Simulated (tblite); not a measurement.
# [GeF5]− (SMILES [F][Ge-]([F])([F])([F])[F]), step by step

Wanted: a geometry optimisation (GFN2-xTB), then vibrational wavenumbers, then molecular dynamics (GFN2-xTB), then the charge distribution (GFN2-xTB) of [GeF5]−. 

Program for the calculation: tblite 0.8.0.

6 further runs of the same task are left out: 2 that didn't finish, 4 set aside as unsound or not needed.

### Step 1. The structure to begin with

The species is [GeF5]− (6 atoms), meant as a singlet with charge -1. As SMILES, `[F][Ge-]([F])([F])([F])[F]`. Geometry: a GFN2-xTB relaxation, a rough one for these elements and not checked as a minimum. The run starts from this shape.

Bond lengths: Ge1–F2 1.767 Å, Ge1–F3 1.767 Å, Ge1–F4 1.758 Å, Ge1–F5 1.759 Å, Ge1–F6 1.756 Å. Angles: F2–Ge1–F3 179.6°, F2–Ge1–F4 90.0°, F2–Ge1–F5 89.9°, F2–Ge1–F6 90.2°, F3–Ge1–F4 89.9°, F3–Ge1–F5 89.8°, F3–Ge1–F6 90.2°, F4–Ge1–F5 121.0°, F4–Ge1–F6 119.3°, F5–Ge1–F6 119.8°.

### Step 2. A structure relaxation at GFN2-xTB (run 1)

geom.xyz reads:

```xyz
6

Ge     0.000290     0.001700     0.000360
F     -0.015440     0.001550     1.766980
F      0.020500     0.014740    -1.766810
F      1.758050    -0.003850     0.017330
F     -0.899730     1.513150    -0.004430
F     -0.863680    -1.527290    -0.013420
```

run.py reads:

```python
import json
import numpy as np
from tblite.interface import Calculator
from tblite.interface import symbols_to_numbers
from scipy.optimize import minimize

symbols = list(map(str, np.loadtxt("geom.xyz", skiprows=2, usecols=0, dtype=str, ndmin=1)))
numbers = np.array(symbols_to_numbers(symbols))
positions = np.loadtxt("geom.xyz", skiprows=2, usecols=(1, 2, 3), ndmin=2) / 0.52917721

tb = Calculator("GFN2-xTB", numbers, positions, charge=-1, uhf=0)
tb.set("verbosity", 0)
tb.set("accuracy", 0.1)
last, frames, energies, grads = [None], [], [], []

def fun(x):
    tb.update(x.reshape(-1, 3))
    last[0] = tb.singlepoint(last[0])
    return float(last[0].get('energy')), last[0].get('gradient').ravel()

def show(x):
    e, g = fun(x)
    frames.append(x.reshape(-1, 3).tolist())
    energies.append(e)
    grads.append(g.reshape(-1, 3).tolist())
    print(f"{len(energies) - 1:4d} {e:16.9f} {np.abs(g).max():12.3e} {np.linalg.norm(g):12.3e}")

print("step      energy/Eh       max grad     grad norm")
show(positions.ravel())
opt = minimize(fun, positions.ravel(), jac=True, method="BFGS", callback=show, options={"gtol": 0.0001, "maxiter": 500})
print("converged:", opt.success, "-", opt.message)
fun(opt.x)
result = last[0]
final = opt.x.reshape(-1, 3)
print("final geometry (angstrom)")
for s, p in zip(symbols, final * 0.529177210903):
    print(f"{s:<2} {p[0]:12.6f} {p[1]:12.6f} {p[2]:12.6f}")
print(f"Total energy: {result.get('energy') * 27.211386:.8f} eV")
eps = np.atleast_2d(result.get("orbital-energies")) * 27.211386
occ = np.atleast_2d(result.get("orbital-occupations"))
filled = occ.sum(axis=0) if eps.shape[0] == 1 else occ[0]
homo = np.nonzero(filled > 0.5)[0].max()
print("  MO   occupation   energy/eV")
for i in range(max(0, homo - 4), min(eps.shape[1], homo + 5)):
    print(f"{i + 1:4d} {filled[i]:10.4f} {eps[0, i]:12.4f}")
mu = result.get("dipole") * 2.541746
print(f"dipole: {np.linalg.norm(mu):.4f} D, components " + " ".join(f"{c:.4f}" for c in mu))
q = result.get("charges")
print("Charges:", " ".join(f"{s}{i + 1}={c:+.4f}" for i, (s, c) in enumerate(zip(symbols, q))))
out = {k: np.asarray(result.get(k)).tolist() for k in ("energy", "gradient", "charges", "dipole", "orbital-energies", "orbital-occupations")}
out.update(symbols=symbols, positions=(positions * 0.529177210903).tolist(), final=final.tolist(), frames=frames, step_energies=energies, grads=grads, success=bool(opt.success))
json.dump(out, open("results.json", "w"))
```

Started as:

```bash
$ python run.py
```

Standard output:

```text
step      energy/Eh       max grad     grad norm
   0    -26.062190862    1.956e-04    3.527e-04
   1    -26.062190978    1.623e-04    3.077e-04
   2    -26.062191180    1.028e-04    2.347e-04
   3    -26.062191441    1.108e-04    2.135e-04
   4    -26.062191520    1.430e-04    2.372e-04
   5    -26.062191627    1.283e-04    2.374e-04
   6    -26.062191755    1.263e-04    2.179e-04
   7    -26.062191863    1.541e-04    2.291e-04
   8    -26.062191977    1.722e-04    2.749e-04
   9    -26.062192149    2.200e-04    3.336e-04
  10    -26.062192410    2.382e-04    3.652e-04
  11    -26.062192705    1.723e-04    3.297e-04
  12    -26.062192916    1.447e-04    2.849e-04
  13    -26.062193068    1.437e-04    2.957e-04
  14    -26.062193258    2.051e-04    3.415e-04
  15    -26.062193560    2.637e-04    3.878e-04
  16    -26.062193989    2.372e-04    3.660e-04
  17    -26.062194263    1.136e-04    2.236e-04
  18    -26.062194351    5.196e-05    9.733e-05
converged: True - Optimization terminated successfully.
final geometry (angstrom)
Ge    -0.000101     0.000120     0.000073
F     -0.017487    -0.006083     1.766257
F      0.017971     0.005798    -1.765988
F      1.757432     0.011470     0.017729
F     -0.888903     1.516192    -0.003688
F     -0.868923    -1.527497    -0.014372
Total energy: -709.18843048 eV
  MO   occupation   energy/eV
  16     2.0000      -8.3673
  17     2.0000      -8.3669
  18     2.0000      -8.3148
  19     2.0000      -8.3145
  20     2.0000      -8.2645
  21     0.0000      -0.0705
  22     0.0000       3.8841
  23     0.0000       3.8858
  24     0.0000       8.8927
dipole: 0.0027 D, components -0.0019 0.0017 0.0009
Charges: Ge1=+0.5727 F2=-0.3296 F3=-0.3296 F4=-0.3045 F5=-0.3044 F6=-0.3045
```

It took 0.67 s on 1 thread of Intel Xeon Platinum 8488C (Sapphire Rapids), shared host.

The path in brief:

```tsv
step	energy from the first frame kept (eV)	largest force (eV/Å)
0	0.0000	0.0108
1	0.0000	0.0092
2	0.0000	0.0061
3	0.0000	0.0067
4	0.0000	0.0084
5	0.0000	0.0074
6	0.0000	0.0070
7	0.0000	0.0087
8	0.0000	0.0098
9	0.0000	0.0129
10	0.0000	0.0145
11	0.0000	0.0105
12	-0.0001	0.0087
13	-0.0001	0.0098
14	-0.0001	0.0109
15	-0.0001	0.0148
16	-0.0001	0.0148
17	-0.0001	0.0086
18	-0.0001	0.0031
```

After the run. Bond lengths: Ge1–F2 1.766 Å, Ge1–F3 1.766 Å, Ge1–F4 1.758 Å, Ge1–F5 1.757 Å, Ge1–F6 1.757 Å. Angles: F2–Ge1–F3 180.0°, F2–Ge1–F4 90.0°, F2–Ge1–F5 90.0°, F2–Ge1–F6 90.0°, F3–Ge1–F4 90.0°, F3–Ge1–F5 90.0°, F3–Ge1–F6 90.0°, F4–Ge1–F5 120.0°, F4–Ge1–F6 120.0°, F5–Ge1–F6 120.0°.

### Step 3. Vibrational wavenumbers at GFN2-xTB (run 2)

input.xyz reads:

```xyz
6
[GeF5]-
Ge    -0.000101     0.000120     0.000073
F     -0.017487    -0.006083     1.766257
F      0.017971     0.005798    -1.765988
F      1.757432     0.011470     0.017729
F     -0.888903     1.516192    -0.003688
F     -0.868923    -1.527497    -0.014372
```

run.py reads:

```python
import json
import numpy as np
from tblite.interface import Calculator
from tblite.interface import symbols_to_numbers
from ase.data import atomic_masses

symbols = list(map(str, np.loadtxt("input.xyz", skiprows=2, usecols=0, dtype=str, ndmin=1)))
numbers = np.array(symbols_to_numbers(symbols))
positions = np.loadtxt("input.xyz", skiprows=2, usecols=(1, 2, 3), ndmin=2) / 0.529177210903

calculator = Calculator("GFN2-xTB", numbers, positions, charge=-1, uhf=0)
calculator.set("verbosity", 0)
calculator.set("accuracy", 0.01)
result = calculator.singlepoint()
h = 0.005  # bohr
n = positions.size
H, D = np.zeros((n, n)), np.zeros((n, 3))
for a in range(n):
    g, d = [], []
    for sign in (1, -1):
        x = positions.ravel().copy()
        x[a] += sign * h
        calculator.update(x.reshape(-1, 3))
        y = calculator.singlepoint()
        g.append(y.get('gradient').ravel())
        d.append(y.get('dipole'))
    H[a], D[a] = (g[0] - g[1]) / (2 * h), (d[0] - d[1]) / (2 * h)
mass = np.repeat(atomic_masses[numbers], 3)
H = (H + H.T) / 2 / np.sqrt(np.outer(mass, mass))
# project out translations and rotations
com = positions - atomic_masses[numbers] @ positions / atomic_masses[numbers].sum()
T = [np.tile(v, len(numbers)) for v in np.eye(3)] + [np.cross(com, v).ravel() for v in np.eye(3)]
U, sv, _ = np.linalg.svd((np.array(T) * np.sqrt(mass)).T)
Q = U[:, (sv > 1e-3 * sv.max()).sum():]
w, V = np.linalg.eigh(Q.T @ H @ Q)
freq = np.sign(w) * np.sqrt(np.abs(w)) * 5140.487
inten = (((Q @ V).T / np.sqrt(mass)) @ D) ** 2
inten = inten.sum(axis=1) * 974.88
print(f"E = {result.get('energy'):.8f} Eh, max gradient {np.abs(result.get('gradient')).max():.2e} Eh/bohr")
print("mode   frequency/cm^-1   IR/(km/mol)")
for i, (v, s) in enumerate(zip(freq, inten), 1):
    print(f"{i:4d} {v:14.2f} {s:14.3f}")
zpe = freq[freq > 0].sum() / 2 / 219474.63
print(f"imaginary modes: {(freq < -10).sum()}, zero-point energy {zpe:.6f} Eh = {zpe * 2625.4996:.4f} kJ/mol")
out = {k: np.asarray(result.get(k)).tolist() for k in ("energy", "gradient", "charges", "dipole", "orbital-energies", "orbital-occupations")}
out.update(symbols=symbols, positions=(positions * 0.529177210903).tolist(), frequencies=freq.tolist(), intensities=inten.tolist(), zpe=zpe)
json.dump(out, open("results.json", "w"))
```

Started as:

```bash
$ python run.py
```

Standard output:

```text
E = -26.06219435 Eh, max gradient 5.20e-05 Eh/bohr
mode   frequency/cm^-1   IR/(km/mol)
   1          66.44          0.479
   2          66.55          0.482
   3         236.99         71.228
   4         237.04         71.249
   5         251.32          0.002
   6         251.45          0.002
   7         271.05         84.595
   8         366.16          0.000
   9         395.11          0.001
  10         443.47        181.763
  11         443.66        181.753
  12         446.90        204.169
imaginary modes: 0, zero-point energy 0.007919 Eh = 20.7920 kJ/mol
```

Wall time 0.3 s (1 thread of Intel Xeon Platinum 8488C (Sapphire Rapids), shared host).

### Step 4. Molecular dynamics at GFN2-xTB (coupling 0.01 1/fs, Langevin dynamics, md temperature 600 K, start temperature 300 K) (run 3)

Edit input.xyz of step 3 so:

```diff
@@ -1,3 +1,3 @@
 6
-[GeF5]-
+
 Ge    -0.000101     0.000120     0.000073
```

xtb_job.py reads:

```python
import json
import numpy as np
from ase.io import read
from tblite.ase import TBLite
from ase.units import kJ, mol as mol_
from ase.units import Debye
from ase import units
from ase.md.velocitydistribution import MaxwellBoltzmannDistribution, Stationary, ZeroRotation
from ase.md.langevin import Langevin

atoms = read("input.xyz")
start = atoms.get_positions()

atoms.calc = TBLite(method="GFN2-xTB", charge=-1, verbosity=0)
MaxwellBoltzmannDistribution(atoms, temperature_K=300, rng=np.random.default_rng(300))
Stationary(atoms)
ZeroRotation(atoms)
dyn = Langevin(atoms, timestep=0.5 * units.fs, temperature_K=600, friction=0.01 / units.fs, fixcm=False, rng=np.random.default_rng(300), trajectory="md.traj", logfile="-", loginterval=20)
dyn.run(400)
print(f"E: {atoms.get_potential_energy() / (kJ / mol_):.6f} kJ/mol")
print(f"Dipole: {np.linalg.norm(atoms.get_dipole_moment()) / Debye:.4f} D")
for a, q in zip(atoms, atoms.get_charges()):
    print(f"{a.symbol}{a.index + 1} {q:+.4f}")
print("Final positions (angstrom):")
for a in atoms:
    print(f"{a.symbol:<2} {a.x:12.6f} {a.y:12.6f} {a.z:12.6f}")
json.dump(dict(energy=atoms.get_potential_energy(), forces=atoms.get_forces().tolist(), dipole=atoms.get_dipole_moment().tolist(), charges=atoms.get_charges().tolist(),
               symbols=atoms.get_chemical_symbols(), start=start.tolist(), final=atoms.positions.tolist()), open("results.json", "w"))
```

Started as:

```bash
$ python xtb_job.py
```

Standard output:

```text
Time[ps]      Etot[eV]     Epot[eV]     Ekin[eV]    T[K]
0.0000        -709.0783    -709.1884       0.1101   142.0
0.0100        -709.0186    -709.1508       0.1322   170.5
0.0200        -708.9245    -709.0906       0.1661   214.1
0.0300        -708.7662    -709.0663       0.3000   386.9
0.0400        -708.7727    -709.0941       0.3214   414.4
0.0500        -708.8109    -709.0682       0.2573   331.8
0.0600        -708.6992    -709.0449       0.3457   445.8
0.0700        -708.6880    -709.0649       0.3770   486.0
0.0800        -708.6435    -709.0139       0.3704   477.5
0.0900        -708.3493    -708.9932       0.6439   830.3
0.1000        -708.3254    -709.0397       0.7143   921.0
0.1100        -708.4778    -708.9985       0.5207   671.4
0.1200        -708.4461    -708.9604       0.5142   663.0
0.1300        -708.4428    -708.9129       0.4701   606.2
0.1400        -708.4079    -708.8995       0.4916   633.9
0.1500        -708.3275    -708.9091       0.5816   749.9
0.1600        -708.4843    -708.9049       0.4206   542.3
0.1700        -708.5097    -708.9468       0.4371   563.5
0.1800        -708.5934    -709.0074       0.4140   533.8
0.1900        -708.5561    -708.9867       0.4305   555.1
0.2000        -708.5644    -708.9085       0.3441   443.7
E: -68399.275173 kJ/mol
Dipole: 1.7485 D
Ge1 +0.5726
F2 -0.2864
F3 -0.2740
F4 -0.3159
F5 -0.3526
F6 -0.3436
Final positions (angstrom):
Ge     0.256561    -0.155863    -0.020663
F     -1.056906     0.427322     0.934469
F      0.363034    -0.519009    -1.642878
F      1.773455    -0.466262     0.941076
F      0.934543     1.486487    -0.453817
F     -0.634585    -1.692830     0.067813
```

It took 2.3 s on 1 thread of Intel Xeon Platinum 8488C (Sapphire Rapids), shared host.

Steps, from the record of the run:

```tsv
step	potential energy change (eV)	largest force (eV/Å)	temperature (K)
0	0.0000	0.0031	142
20	0.0376	0.7426	170
40	0.0979	1.2735	214
60	0.1222	1.3286	387
80	0.0944	0.6391	414
100	0.1202	1.2529	332
120	0.1435	1.7702	446
140	0.1235	0.9323	486
160	0.1745	1.7793	478
180	0.1952	1.9825	830
200	0.1487	1.1709	921
220	0.1900	1.3089	671
240	0.2281	1.4505	663
260	0.2756	2.0074	606
280	0.2889	1.9942	634
300	0.2794	1.3156	750
320	0.2836	1.1242	542
340	0.2417	1.3140	564
360	0.1810	0.8301	534
380	0.2018	0.8023	555
400	0.2799	1.5951	444
```

### Step 5. Energy and one-electron properties at GFN2-xTB (run 4)

start.xyz reads:

```xyz
6
[GeF5]-
Ge    -0.000101     0.000120     0.000073
F     -0.017487    -0.006083     1.766257
F      0.017971     0.005798    -1.765988
F      1.757432     0.011470     0.017729
F     -0.888903     1.516192    -0.003688
F     -0.868923    -1.527497    -0.014372
```

calc.py reads:

```python
"""GFN2-xTB solvation energies"""
import json
import numpy as np
from tblite.interface import Calculator
from tblite.interface import symbols_to_numbers

symbols = list(map(str, np.loadtxt("start.xyz", skiprows=2, usecols=0, dtype=str, ndmin=1)))
numbers = np.array(symbols_to_numbers(symbols))
positions = np.loadtxt("start.xyz", skiprows=2, usecols=(1, 2, 3), ndmin=2) / 0.5291772

def energy(solvent=None):
    calc = Calculator("GFN2-xTB", numbers, positions, charge=-1, uhf=0)
    calc.set("verbosity", 0)
    if solvent:
        calc.add("alpb-solvation", solvent)
    return calc.singlepoint()

res = energy()
solvents = ["water", "benzaldehyde", "methanol", "dioxane", "hexadecane", "aniline"]
runs = [energy(s) for s in solvents]
print(f"gas phase: E = {res.get('energy'):.8f} Eh, dipole {np.linalg.norm(res.get('dipole')) * 2.541746:.3f} D")
print("solvent          dG(solv)/kJ/mol   dipole/D")
for s, x in zip(solvents, runs):
    print(f"{s:<14} {(x.get('energy') - res.get('energy')) * 2625.4996:12.4f} {np.linalg.norm(x.get('dipole')) * 2.541746:12.3f}")
out = {k: np.asarray(res.get(k)).tolist() for k in ("energy", "gradient", "charges", "dipole", "orbital-energies", "orbital-occupations")}
out.update(symbols=symbols, positions=(positions * 0.529177210903).tolist(), state_energies=[float(x.get("energy")) for x in runs], state_dipoles=[float(np.linalg.norm(x.get("dipole"))) for x in runs])
json.dump(out, open("results.json", "w"))
```

Started as:

```bash
$ python calc.py
```

Standard output:

```text
gas phase: E = -26.06219435 Eh, dipole 0.003 D
solvent          dG(solv)/kJ/mol   dipole/D
water             -234.1779        0.003
benzaldehyde      -224.1164        0.003
methanol          -227.5923        0.003
dioxane           -152.5618        0.003
hexadecane        -124.7593        0.003
aniline           -210.6365        0.003
```

Wall time 0.18 s (1 thread of Intel Xeon Platinum 8488C (Sapphire Rapids), shared host).

Atomic charges (e):

```tsv
atom	Mulliken
Ge1	+0.573
F2	-0.330
F3	-0.330
F4	-0.305
F5	-0.304
F6	-0.304
```

### Step 6. What came out

```
                                           quantity         value
           run 1, GFN2-xTB: total energy at the end  -26.06219 Eh
                       run 1, GFN2-xTB: HOMO energy      -8.26 eV
                       run 1, GFN2-xTB: LUMO energy      -0.07 eV
                     run 1, GFN2-xTB: HOMO–LUMO gap       8.19 eV
          run 2, GFN2-xTB: largest force on an atom    0.003 eV/Å
        run 2, GFN2-xTB: lowest harmonic wavenumber       66 cm⁻¹
       run 2, GFN2-xTB: highest harmonic wavenumber      447 cm⁻¹
                 run 2, GFN2-xTB: zero-point energy   20.8 kJ/mol
run 3, GFN2-xTB: potential energy of the last frame  -26.05191 Eh
```

**Reading.** The optimisation (run 1, GFN2-xTB) took 18 steps and changed the energy by -0.000 eV. Mulliken charges (run 1, GFN2-xTB) run from -0.33 on F3 to +0.57 on Ge1. All 12 modes (run 2, GFN2-xTB) are real, so the shape is a minimum at this level. Mulliken charges (run 4, GFN2-xTB) run from -0.33 on F3 to +0.57 on Ge1. The run spans only 200 fs, so it is not equilibrated: the temperature averages 626 K over its second half, against 142 K at the start.
